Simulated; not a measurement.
# Cd2TeO (ordered alloy on zincblende lattice): Wannier functions and tight-binding models, part 2 of 4

Aim: build maximally localised Wannier functions for Cd2TeO (ordered alloy on zincblende lattice) from several sets of trial orbitals, and check spreads and centres, and how well the models interpolate the bands. Plan: PBE, anion s p, 4×4×4; PBE, anion s p, 4×4×2; PBE, anion s p, 6×6×4; PBE, anion p, 4×4×4; PBE, metal d and anion p, 4×4×4; PBE, metal d and anion p, disentangled, 4×4×4; PBE, metal d, 4×4×4; r2SCAN, anion s p, 4×4×4; r2SCAN, metal d and anion p, 4×4×4; r2SCAN, metal d, 4×4×4 (level, trial orbitals, Wannier mesh).

Plane waves, PAW; no spin-orbit coupling unless a run is so named. Earlier steps stand in the parts before.

### 5 PBE, anion p, 4×4×4

Input file input.yaml:

```yaml
crystal:
  lattice:
    - [4.2051349867, 0.0, 0.0]
    - [0.0, 4.2051349867, 0.0]
    - [0.0, 0.0, 5.4007120652]
  atoms:
    - { symbol: O, position: [0.0, 0.0, 0.0] }
    - { symbol: Cd, position: [0.0, 0.5, 0.8398944457] }
    - { symbol: Te, position: [0.5, 0.5, 0.5] }
    - { symbol: Cd, position: [0.5, 0.0, 0.1601055543] }
kpoints:
  mp_grid: { grid: [6, 6, 4] }
  band_path:
    path:
      - [[0.0, 0.0, 0.0], [2.255027484824e-51, 0.5, 4.302148547861e-67], [0.5, 0.5, 3.474168217366e-33], [0.0, 0.0, 0.0], [-1.335418991916e-49, 4.482923325496e-84, 0.5], [-1.335418991916e-49, 0.5, 0.5], [0.5, 0.5, 0.5], [-1.335418991916e-49, 4.482923325496e-84, 0.5]]
      - [[2.255027484824e-51, 0.5, 4.302148547861e-67], [-1.335418991916e-49, 0.5, 0.5]]
      - [[0.5, 0.5, 3.474168217366e-33], [0.5, 0.5, 0.5]]
    npoints: 10
hamiltonian:
  xc: pbe
scf:
  occupations: { method: fermi_dirac, width: 0.02 }
  n_extra_bands: 6
output:
  forces: false
  stress: false
  eigenvalues: true
  wannier:
    kmesh: [4, 4, 4]
    projections: [{ species: O, l: p, shell: 2 }, { species: Te, l: p, shell: 5 }]
    minimise: true
    write_hr: true
    conv_tol: 1.0e-08
    max_iter: 3000
  write_density: true
  write_potential: true
  elf: true
  volumetric_format: npy
```

Run with:

```sh
$ dft run input.yaml --threads 4 --pin off --max-ram 3686MiB --backend cpu --events-out ev --progress --plain --runs-dir out
```

What it wrote:

```text
Warning: RAYON_NUM_THREADS=4 ignored (pool sized by the plan → 4); use --threads N
scf.n_extra_bands = 6 over 31 filled bands (N_el = 62.0): the run solves 37 bands
Engine: dft, aarch64-unknown-linux-gnu
Pseudopotentials: kind: paw
Pseudopotential: O, paw, valence charge 6, recommended cutoff 420 eV (normal), O.paw
Pseudopotential: Cd, paw, valence charge 20, recommended cutoff 420 eV (normal), Cd.paw
Pseudopotential: Te, paw, valence charge 16, recommended cutoff 420 eV (normal), Te.paw
Functional definition: PBE
  parameter kappa = 0.804
  parameter beta = 0.06672455060314922
  exchange = pbe_x(kappa = kappa, mu = beta*pi^2/3)
  correlation = pbe_c(beta = beta)
Crystal: 4 atoms, lattice volume = 95.502 Å³
Basis set: ecut = 420 eV, 1839 PW (Γ)
Bands: 37, of which v1, the nominal top of the filled ones, is band 31 counted from 1 (30 counted from 0)
Symmetry: 8 space group operations
Space group: P-4m2 (ITA 115), of the structure as read, at distance tolerance 4.6e-5 Å
k-points: 30 of 144 (time reversal used)
Non-local potential: O, projectors of the file, l = 0: 2, l = 1: 2, l = 2: 1
Non-local potential: Cd, projectors of the file, l = 0: 3, l = 1: 2, l = 2: 2, l = 3: 1
Non-local potential: Te, projectors of the file, l = 0: 2, l = 1: 2, l = 2: 2, l = 3: 2
PAW form: soft (Blöchl's): semilocal exchange-correlation on the pseudo side does not see the compensation charge
PAW one-centre angular grid: O, 110 points (default); XC on 64 Gauss nodes
PAW one-centre angular grid: Cd, 590 points (default); XC on 64 Gauss nodes
PAW one-centre angular grid: Te, 590 points (default); XC on 64 Gauss nodes
Initial density: superposition of atomic densities (neutral atoms: chi_scale 0, normalization atom), corrected by the library's trained network
Initial wavefunctions: pseudopotential atomic-orbital guess
Functional: x = pbe(κ = 0.804, μ = 0.2195149727645171), c = pbe(β = 0.06672455060314922)
SCF iter   1: F=—  HF=-24056.037211 eV  |F-HF|=—  |Δ(HF+E_count)|=         —  Δρ=1.82e-3  dr2=6.00e-3  ethr=1.77e-3  ⟨swp⟩=6.7  Hψ=4429  notcnv=0
preconditioner: auto → Resta (q_TF=auto, 2.539 Å⁻¹)  ε∞=4.9  [insulator: Δε(μ)=0.225 eV  Ē_g=11.617 eV  σ=0.020 eV  W_gap=0.57  n_scr=28 (ndim 8)  ℏωp=22.8 eV  f_vac=0.112  D(μ)=0.43/eV (n_scr^D=0)  ε∞_Penn≈4.9]
SCF iter   2: F=—  HF=-24056.036705 eV  |F-HF|=—  |Δ(HF+E_count)|=   5.06e-4  Δρ=1.07e-3  dr2=1.71e-3  ethr=9.68e-6  ⟨swp⟩=2.0  Hψ=2021  notcnv=0  defer=45
SCF iter   3: F=—  HF=-24056.036508 eV  |F-HF|=—  |Δ(HF+E_count)|=   1.97e-4  Δρ=8.99e-4  dr2=1.02e-3  ethr=2.76e-6  ⟨swp⟩=2.0  Hψ=1728  notcnv=0  defer=45
SCF iter   4: F=—  HF=-24056.036336 eV  |F-HF|=—  |Δ(HF+E_count)|=   1.72e-4  Δρ=1.88e-4  dr2=5.18e-5  ethr=1.64e-6  ⟨swp⟩=2.0  Hψ=1619  notcnv=0  defer=45
SCF iter   5: F=—  HF=-24056.036371 eV  |F-HF|=—  |Δ(HF+E_count)|=   3.58e-5  Δρ=8.26e-5  dr2=1.04e-5  ethr=8.36e-8  ⟨swp⟩=2.0  Hψ=1321  notcnv=0  defer=45
SCF iter   6: F=—  HF=-24056.036377 eV  |F-HF|=—  |Δ(HF+E_count)|=   5.94e-6  Δρ=2.77e-5  dr2=1.04e-6  ethr=1.67e-8  ⟨swp⟩=2.0  Hψ=1575  notcnv=0  defer=45
SCF iter   7: F=—  HF=-24056.036379 eV  |F-HF|=—  |Δ(HF+E_count)|=   1.37e-6  Δρ=1.26e-5  dr2=1.62e-7  ethr=1.68e-9  ⟨swp⟩=2.0  Hψ=1576  notcnv=0  defer=45
SCF iter   8: F=-24056.036379 eV  HF=-24056.036379 eV  |F-HF|=3.94e-8  |Δ(HF+E_count)|=   2.43e-7  Δρ=4.24e-6  dr2=2.01e-8  ethr=1.61e-10  ⟨swp⟩=7.6  Hψ=3284  notcnv=0
SCF 1 converged in 8 iterations: F = -24056.036379 eV  dr2 = 2.01e-8
NSCF: frozen V_eff on 93 k-points
NSCF: frozen V_eff on 21 k-points
the Wannier pass solved 21 of the 64 points of its mesh, and has the states at the others by symmetry: states obtained by the crystal's operations at points that were solved too leave a residual of 3.80e-13 eV (read by the count's bands and the next), within 8.33e-6 eV
NSCF: frozen V_eff on 21 k-points
the Wannier pass solved 21 of the 64 points of its mesh, and has the states at the others by symmetry: states obtained by the crystal's operations at points that were solved too leave a residual of 3.46e-13 eV (read by the count's bands and the next), within 8.33e-6 eV
SCF converged after 8 iterations
Free energy (F): -24056.036379 eV
Harris-Foulkes:  -24056.036379 eV  (|F-HF|=3.94e-8)
Internal energy: -24056.035800 eV  (E = F + TS)
E sigma→0 (E₀):  -24056.036089 eV
Entropy (-TS):   -0.000579 eV (-0.145 meV/atom)
Fermi energy:    8.981965 eV
--- Per-component energies (eV) ---
  E_band       = -1211.489274
  E_kinetic    = 1363.467490
  E_local      = -8929.812098  (includes V_loc(G=0)·N_el)
  E_nonlocal   = -193.514837
  E_hartree    = 4343.266474
  E_xc         = -550.691687
  E_vxc        = -640.391743  (∫ρ·V_xc dr)
  E_paw        = -12987.950208  (= ΣΔE_a)
  E_vpaw       = -1497.768975  (= ΣTr[D̂ρ^β])
  E_aug_tail   = 0.002181  (compensation charges beyond the density's cutoff)
  E_ewald      = -7100.803115
  E_smearing   = -0.000579  (= −TS)
  E_closure    = 0.000000  (closes the sum)
  Σ components = -24056.036379   (vs F -24056.036379, Δ=0.00e0)
--- Band table (eV; the first three rows and the last of 30) ---
  k-point 0: bands = ["-92.9617", "-92.9614", "-54.1089", "-54.1089", "-54.0667", "-54.0646", "-53.9330", "-53.9330", "-27.0340", "-27.0172", "-27.0172", "-26.9402", "-26.9313", "-8.3535", "-2.1619", "0.6966", "0.6966", "0.7972", "0.9032", "0.9751", "0.9854", "1.0425", "1.0425", "1.3192", "1.7814", "5.1493", "6.0787", "6.0787", "7.9604", "8.3105", "8.8142", "8.8142", "12.5162", "12.8844", "16.1782", "16.1782", "16.2547"]
  k-point 1: bands = ["-92.9617", "-92.9614", "-54.1089", "-54.1089", "-54.0667", "-54.0646", "-53.9330", "-53.9330", "-27.0340", "-27.0172", "-27.0172", "-26.9402", "-26.9313", "-8.3513", "-2.0929", "0.7164", "0.7164", "0.7882", "0.8518", "0.9880", "1.0027", "1.0027", "1.0324", "1.3165", "1.5735", "5.0866", "6.1896", "6.1896", "7.2644", "8.7627", "8.7627", "9.8723", "12.7035", "13.0003", "14.9275", "15.2202", "15.2202"]
  k-point 2: bands = ["-92.9617", "-92.9614", "-54.1089", "-54.1089", "-54.0667", "-54.0647", "-53.9330", "-53.9330", "-27.0340", "-27.0172", "-27.0172", "-26.9402", "-26.9313", "-8.3491", "-2.0175", "0.7312", "0.7428", "0.7428", "0.8504", "0.9566", "0.9566", "0.9905", "1.1047", "1.3139", "1.3501", "5.0321", "6.3078", "6.3078", "7.0507", "8.7031", "8.7031", "11.5409", "12.4470", "13.2791", "13.8711", "14.6935", "14.6935"]
  k-point 29: bands = ["-92.9615", "-92.9615", "-54.1110", "-54.1072", "-54.0657", "-54.0657", "-53.9356", "-53.9311", "-27.0328", "-27.0176", "-27.0176", "-26.9372", "-26.9322", "-8.1706", "-1.6758", "0.7082", "0.7582", "0.7582", "1.0571", "1.0571", "1.0993", "1.0993", "1.2277", "1.3561", "1.8867", "4.7495", "4.7495", "5.9878", "6.4818", "6.5703", "6.5703", "12.2725", "12.2725", "13.4769", "14.9864", "15.0193", "16.6399"]
Wannier search: line search 1 of at most 3000: gauge-dependent spread (as the search counts it) 0.3893023 Å², largest recent change 9.1e-2 Å² and fall left 8.6e-5 Å² against conv_tol 1.0e-8 Å², 0 stops escaped
```

Wall time 11 s (4 threads of Arm Neoverse V1, shared host); peak memory 0.5 GiB.

wannier.win names the bands that the functions span: combinations of 26-32 (counted from 1; 31 are filled by count, though the bands overlap). Combinations are drawn from entangled bands, so such a model needn't follow any one band.

The head of wannier.spreads.toml:

```toml
omega_i_ang2 = 15.328384344086267
omega_d_ang2 = 0.013807767761758257
omega_od_ang2 = 0.373635181180796
omega_total_ang2 = 15.715827293028822
least_projectability = 0.7356041223048312
b_vectors_match_mmn = true
n_iter = 28
converged = true
rejected_fitted_steps = 1
```

The functions (centres in Å, on-site energies from the highest level of the last filled band):

```tsv
n	x	y	z	spread (Å²)	on-site (eV)	nearest atoms	distance (Å)
1	0.106	0.000	0.051	1.746	-2.627	O1	0.12
2	-0.106	0.000	0.051	1.746	-2.627	O1	0.12
3	0.000	0.000	-0.102	2.027	-3.088	O1	0.10
4	2.103	2.103	2.700	3.901	-2.679	Te3	0.00
5	2.103	2.103	2.955	3.147	-1.849	Te3	0.25
6	2.103	2.103	2.446	3.148	-1.848	Te3	0.25
```

The largest hoppings ⟨m, 0|H|n, R⟩, one of each Hermitian pair (signs follow the phases of the functions):

```tsv
m	n	R	distance (Å)	t (eV)
5	5	1 0 0	4.21	0.731
6	6	0 1 0	4.21	0.731
1	2	0 0 0	0.21	-0.462
1	6	0 0 0	3.76	0.367
6	2	1 0 0	3.76	-0.367
6	2	1 1 0	3.76	0.367
6	1	0 1 0	3.76	-0.367
1	4	0 0 0	3.93	0.346
4	2	1 0 0	3.93	-0.346
4	2	1 1 0	3.93	-0.346
4	1	0 1 0	3.93	0.346
4	3	1 0 1	3.95	-0.305
4	3	0 0 1	3.95	-0.305
4	3	0 1 1	3.95	0.305
```

Interpolated bands at the corners of the path, eV from the highest level of the last filled band:

```tsv
point	e1	e2	e3	e4	e5	e6
Γ	-3.83	-2.90	-2.90	-0.67	-0.16	-0.16
X	-3.83	-3.80	-2.40	-2.17	-2.01	-0.18
M	-4.43	-4.43	-2.38	-1.80	-1.80	-1.38
Γ	-3.83	-2.90	-2.90	-0.67	-0.16	-0.16
Z	-3.93	-2.67	-2.67	-1.93	-0.27	-0.27
R	-5.34	-4.09	-2.39	-1.19	-1.14	0.00
A	-4.23	-4.23	-2.99	-2.50	-2.41	-2.41
Z	-3.93	-2.67	-2.67	-1.93	-0.27	-0.27
X	-3.83	-3.80	-2.40	-2.17	-2.01	-0.18
R	-5.34	-4.09	-2.39	-1.19	-1.14	0.00
M	-4.43	-4.43	-2.38	-1.80	-1.80	-1.38
A	-4.23	-4.23	-2.99	-2.50	-2.41	-2.41
```

Along the path each interpolated band stays within 0.09, 0.09, 0.05, 0.41, 0.14, 0.07 eV of the nearest computed level, from the lowest band up.

### 6 PBE, metal d and anion p, 4×4×4

Edit input.yaml of step 5 so:

```diff
@@ -29,3 +29,6 @@
     kmesh: [4, 4, 4]
-    projections: [{ species: O, l: p, shell: 2 }, { species: Te, l: p, shell: 5 }]
+    projections:
+      - { species: Cd, l: d, shell: 4 }
+      - { species: O, l: p, shell: 2 }
+      - { species: Te, l: p, shell: 5 }
     minimise: true
@@ -34,5 +37 @@
     max_iter: 3000
-  write_density: true
-  write_potential: true
-  elf: true
-  volumetric_format: npy
```

Run with:

```sh
$ dft run input.yaml --threads 4 --pin off --max-ram 3686MiB --backend cpu --events-out ev --progress --plain --runs-dir out
```

What it wrote:

```text
Warning: RAYON_NUM_THREADS=4 ignored (pool sized by the plan → 4); use --threads N
scf.n_extra_bands = 6 over 31 filled bands (N_el = 62.0): the run solves 37 bands
[... 10 set-up lines as earlier in the session ...]
Crystal: 4 atoms, lattice volume = 95.502 Å³
Basis set: ecut = 420 eV, 1839 PW (Γ)
Bands: 37, of which v1, the nominal top of the filled ones, is band 31 counted from 1 (30 counted from 0)
[... 2 set-up lines as earlier in the session ...]
k-points: 30 of 144 (time reversal used)
[... 10 set-up lines as earlier in the session ...]
SCF iter   1: F=—  HF=-24056.037211 eV  |F-HF|=—  |Δ(HF+E_count)|=         —  Δρ=1.82e-3  dr2=6.00e-3  ethr=1.77e-3  ⟨swp⟩=6.7  Hψ=4429  notcnv=0
preconditioner: auto → Resta (q_TF=auto, 2.539 Å⁻¹)  ε∞=4.9  [insulator: Δε(μ)=0.225 eV  Ē_g=11.617 eV  σ=0.020 eV  W_gap=0.57  n_scr=28 (ndim 8)  ℏωp=22.8 eV  f_vac=0.112  D(μ)=0.43/eV (n_scr^D=0)  ε∞_Penn≈4.9]
SCF iter   2: F=—  HF=-24056.036705 eV  |F-HF|=—  |Δ(HF+E_count)|=   5.06e-4  Δρ=1.07e-3  dr2=1.71e-3  ethr=9.68e-6  ⟨swp⟩=2.0  Hψ=2021  notcnv=0  defer=45
SCF iter   3: F=—  HF=-24056.036508 eV  |F-HF|=—  |Δ(HF+E_count)|=   1.97e-4  Δρ=8.99e-4  dr2=1.02e-3  ethr=2.76e-6  ⟨swp⟩=2.0  Hψ=1728  notcnv=0  defer=45
SCF iter   4: F=—  HF=-24056.036336 eV  |F-HF|=—  |Δ(HF+E_count)|=   1.72e-4  Δρ=1.88e-4  dr2=5.18e-5  ethr=1.64e-6  ⟨swp⟩=2.0  Hψ=1619  notcnv=0  defer=45
SCF iter   5: F=—  HF=-24056.036371 eV  |F-HF|=—  |Δ(HF+E_count)|=   3.58e-5  Δρ=8.26e-5  dr2=1.04e-5  ethr=8.36e-8  ⟨swp⟩=2.0  Hψ=1321  notcnv=0  defer=45
SCF iter   6: F=—  HF=-24056.036377 eV  |F-HF|=—  |Δ(HF+E_count)|=   5.94e-6  Δρ=2.77e-5  dr2=1.04e-6  ethr=1.67e-8  ⟨swp⟩=2.0  Hψ=1575  notcnv=0  defer=45
SCF iter   7: F=—  HF=-24056.036379 eV  |F-HF|=—  |Δ(HF+E_count)|=   1.37e-6  Δρ=1.26e-5  dr2=1.62e-7  ethr=1.68e-9  ⟨swp⟩=2.0  Hψ=1576  notcnv=0  defer=45
SCF iter   8: F=-24056.036379 eV  HF=-24056.036379 eV  |F-HF|=3.94e-8  |Δ(HF+E_count)|=   2.43e-7  Δρ=4.24e-6  dr2=2.01e-8  ethr=1.61e-10  ⟨swp⟩=7.6  Hψ=3284  notcnv=0
SCF 1 converged in 8 iterations: F = -24056.036379 eV  dr2 = 2.01e-8
NSCF: frozen V_eff on 93 k-points
NSCF: frozen V_eff on 21 k-points
the Wannier pass solved 21 of the 64 points of its mesh, and has the states at the others by symmetry: states obtained by the crystal's operations at points that were solved too leave a residual of 3.80e-13 eV (read by the count's bands and the next), within 8.33e-6 eV
NSCF: frozen V_eff on 21 k-points
the Wannier pass solved 21 of the 64 points of its mesh, and has the states at the others by symmetry: states obtained by the crystal's operations at points that were solved too leave a residual of 5.64e-13 eV (read by the count's bands and the next), within 8.33e-6 eV
SCF converged after 8 iterations
Free energy (F): -24056.036379 eV
Harris-Foulkes:  -24056.036379 eV  (|F-HF|=3.94e-8)
Internal energy: -24056.035800 eV  (E = F + TS)
E sigma→0 (E₀):  -24056.036089 eV
Entropy (-TS):   -0.000579 eV (-0.145 meV/atom)
Fermi energy:    8.981965 eV
--- Per-component energies (eV) ---
  E_band       = -1211.489274
  E_kinetic    = 1363.467490
  E_local      = -8929.812098  (includes V_loc(G=0)·N_el)
  E_nonlocal   = -193.514837
  E_hartree    = 4343.266474
  E_xc         = -550.691687
  E_vxc        = -640.391743  (∫ρ·V_xc dr)
  E_paw        = -12987.950208  (= ΣΔE_a)
  E_vpaw       = -1497.768975  (= ΣTr[D̂ρ^β])
  E_aug_tail   = 0.002181  (compensation charges beyond the density's cutoff)
  E_ewald      = -7100.803115
  E_smearing   = -0.000579  (= −TS)
  E_closure    = 0.000000  (closes the sum)
  Σ components = -24056.036379   (vs F -24056.036379, Δ=0.00e0)
--- Band table (eV; the first three rows and the last of 30) ---
  k-point 0: bands = ["-92.9617", "-92.9614", "-54.1089", "-54.1089", "-54.0667", "-54.0646", "-53.9330", "-53.9330", "-27.0340", "-27.0172", "-27.0172", "-26.9402", "-26.9313", "-8.3535", "-2.1619", "0.6966", "0.6966", "0.7972", "0.9032", "0.9751", "0.9854", "1.0425", "1.0425", "1.3192", "1.7814", "5.1493", "6.0787", "6.0787", "7.9604", "8.3105", "8.8142", "8.8142", "12.5162", "12.8844", "16.1782", "16.1782", "16.2547"]
  k-point 1: bands = ["-92.9617", "-92.9614", "-54.1089", "-54.1089", "-54.0667", "-54.0646", "-53.9330", "-53.9330", "-27.0340", "-27.0172", "-27.0172", "-26.9402", "-26.9313", "-8.3513", "-2.0929", "0.7164", "0.7164", "0.7882", "0.8518", "0.9880", "1.0027", "1.0027", "1.0324", "1.3165", "1.5735", "5.0866", "6.1896", "6.1896", "7.2644", "8.7627", "8.7627", "9.8723", "12.7035", "13.0003", "14.9275", "15.2202", "15.2202"]
  k-point 2: bands = ["-92.9617", "-92.9614", "-54.1089", "-54.1089", "-54.0667", "-54.0647", "-53.9330", "-53.9330", "-27.0340", "-27.0172", "-27.0172", "-26.9402", "-26.9313", "-8.3491", "-2.0175", "0.7312", "0.7428", "0.7428", "0.8504", "0.9566", "0.9566", "0.9905", "1.1047", "1.3139", "1.3501", "5.0321", "6.3078", "6.3078", "7.0507", "8.7031", "8.7031", "11.5409", "12.4470", "13.2791", "13.8711", "14.6935", "14.6935"]
  k-point 29: bands = ["-92.9615", "-92.9615", "-54.1110", "-54.1072", "-54.0657", "-54.0657", "-53.9356", "-53.9311", "-27.0328", "-27.0176", "-27.0176", "-26.9372", "-26.9322", "-8.1706", "-1.6758", "0.7082", "0.7582", "0.7582", "1.0571", "1.0571", "1.0993", "1.0993", "1.2277", "1.3561", "1.8867", "4.7495", "4.7495", "5.9878", "6.4818", "6.5703", "6.5703", "12.2725", "12.2725", "13.4769", "14.9864", "15.0193", "16.6399"]
Wannier search: line search 1 of at most 3000: gauge-dependent spread (as the search counts it) 0.8810227 Å², largest recent change 3.2e-1 Å² and fall left 3.8e-4 Å² against conv_tol 1.0e-8 Å², 0 stops escaped
```

Run time: 12 s. Hardware: 4 threads of Arm Neoverse V1, shared host; peak memory 0.46 GiB.

wannier.win, as written (k points left out):

```
! dft wannier90 interface
! projections by site (counted from 0) and shell: 1 4D, 3 4D, 0 2P, 2 5P
! states of the run's bands (counted from 1): 16-25, combinations of 26-32
! their least projectability: 0.7241
num_bands = 16
num_wann  = 16
num_iter  = 2000
conv_tol = 1e-8
conv_window = 5
guiding_centres = true
write_hr = true

begin unit_cell_cart
Ang
  4.2051349867  0.0  0.0
  0.0  4.2051349867  0.0
  0.0  0.0  5.4007120652
end unit_cell_cart

begin atoms_frac
O  0.0  0.0  0.0
Cd  0.0  0.5  0.8398944457
Te  0.5  0.5  0.5
Cd  0.5  0.0  0.1601055543
end atoms_frac

mp_grid = 4 4 4
```

wannier.win names the bands that the functions span: 16-25, combinations of 26-32 (counted from 1; 31 are filled by count, though the bands overlap). Combinations are drawn from entangled bands, so such a model needn't follow any one band.

The head of wannier.spreads.toml:

```toml
omega_i_ang2 = 18.693675657663448
omega_d_ang2 = 0.010656446122518193
omega_od_ang2 = 0.8685112801524736
omega_total_ang2 = 19.57284338393844
least_projectability = 0.7240916073897288
b_vectors_match_mmn = true
n_iter = 11
converged = true
rejected_fitted_steps = 0
```

The functions (centres in Å, on-site energies from the highest level of the last filled band):

```tsv
n	x	y	z	spread (Å²)	on-site (eV)	nearest atoms	distance (Å)
1	0.000	2.103	4.547	0.627	-7.628	Cd2	0.01
2	0.000	2.103	4.500	0.919	-7.632	Cd2	0.04
3	0.000	2.103	4.515	0.592	-7.628	Cd2	0.02
4	0.000	2.103	4.504	0.693	-7.709	Cd2	0.03
5	0.000	2.103	4.534	0.570	-7.812	Cd2	0.00
6	2.103	0.000	0.854	0.627	-7.628	Cd4	0.01
7	2.103	0.000	0.885	0.592	-7.628	Cd4	0.02
8	2.103	0.000	0.901	0.919	-7.632	Cd4	0.04
9	2.103	0.000	0.897	0.693	-7.709	Cd4	0.03
10	2.103	0.000	0.867	0.570	-7.812	Cd4	0.00
11	0.000	0.000	0.000	1.168	-2.466	O1	0.00
12	0.000	0.000	0.056	1.362	-3.665	O1	0.06
13	0.000	0.000	-0.056	1.362	-3.665	O1	0.06
14	2.103	2.103	2.700	3.310	-3.132	Te3	0.00
15	2.103	2.103	2.921	2.784	-2.187	Te3	0.22
16	2.103	2.103	2.479	2.784	-2.187	Te3	0.22
```

The largest hoppings ⟨m, 0|H|n, R⟩, one of each Hermitian pair (signs follow the phases of the functions):

```tsv
m	n	R	distance (Å)	t (eV)
8	16	0 0 0	2.63	0.870
2	15	0 0 0	2.63	-0.870
15	2	1 0 0	2.63	-0.870
16	8	0 1 0	2.63	0.870
3	13	0 0 1	2.26	0.753
7	12	1 0 0	2.26	-0.753
7	12	0 0 0	2.26	-0.753
3	13	0 1 1	2.26	0.753
```

Interpolated bands at the corners of the path, eV from the highest level of the last filled band (the lowest 8 left out):

```tsv
point	e9	e10	e11	e12	e13	e14	e15	e16
Γ	-7.66	-7.20	-3.83	-2.90	-2.90	-0.67	-0.16	-0.16
X	-7.68	-7.65	-3.83	-3.83	-2.40	-2.17	-2.01	-0.18
M	-7.67	-7.64	-4.43	-4.43	-2.38	-1.80	-1.80	-1.38
Γ	-7.66	-7.20	-3.83	-2.90	-2.90	-0.67	-0.16	-0.16
Z	-7.66	-7.63	-3.94	-2.67	-2.67	-1.93	-0.27	-0.27
R	-7.62	-7.54	-5.34	-4.09	-2.39	-1.19	-1.14	0.00
A	-7.62	-7.09	-4.23	-4.23	-2.99	-2.50	-2.41	-2.41
Z	-7.66	-7.63	-3.94	-2.67	-2.67	-1.93	-0.27	-0.27
X	-7.68	-7.65	-3.83	-3.83	-2.40	-2.17	-2.01	-0.18
R	-7.62	-7.54	-5.34	-4.09	-2.39	-1.19	-1.14	0.00
M	-7.67	-7.64	-4.43	-4.43	-2.38	-1.80	-1.80	-1.38
A	-7.62	-7.09	-4.23	-4.23	-2.99	-2.50	-2.41	-2.41
```

Along the path each interpolated band stays within 0.01, 0.00, 0.01, 0.01, 0.00, 0.00, 0.00, 0.00, 0.00, 0.00, 0.07, 0.08 and so on, 0.41 at most for the rest, eV of the nearest computed level, from the lowest band up.

[end of part 2 of 4]
